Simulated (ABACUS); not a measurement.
Runs of ABACUS 3.10.1 on TmGa3Hg3As2N4. The typed cell holds 13 atoms: a = 3.214 Å, b = 8.382 Å, c = 9.823 Å, α = 85.10°, β = 81.21°, γ = 79.91°. The cell was built by a generator and needn't be a form met in nature.

```csv
cell,gap on the mesh (eV),largest force (eV/Å)
as given,none,0.32
cell strained by -0.03 along c,none,(b)
cell strained by +0.06 along c,none,0.61
cell strained by -0.06 along c,none,1.65
cell strained by +0.03 along c,none,(a)
```

Alike in all rows: task single point; level PBE; potentials or basis PseudoDojo NC SR 0.4.1 PBE standard, lanthanides 3+ (f in core), DZP LCAO (the cutoffs set its grid); no spin polarisation; k mesh 6 × 3 × 2; cutoff (eV) 1361; smearing fermi-dirac 0.05 eV.

Task: Estimate the missing entries.

Result: (a) 0.38; (b) 0.86.

Caveats: the atomic orbitals were generated for these runs and aren't a published set; the 4f electrons are frozen in the core as for a trivalent ion, so they carry no moment and show no levels; the basis of atomic orbitals isn't converged, which shifts pressures, moduli and gaps; the run has no spin polarisation; forces of over 1 eV/Å show positions far from the minimum, so gaps and moduli don't describe the material at rest (some runs).

A k mesh can miss the band edges, and the runs leave out spin-orbit coupling on As, Ga, Hg, Tm.

A gap of «none» marks a metal or a gap under the smearing width.

Time and hardware: 5 timed runs behind this (PBE single point; inputs of 13 atoms) took 39 to 43 s of wall time each (median 39 s), on 8 MPI ranks of Intel Xeon Platinum 8581C (Emerald Rapids). Launch command: `OMP_NUM_THREADS=1 mpirun -np 8 abacus > log`. The hosts were shared, so the times are rough.
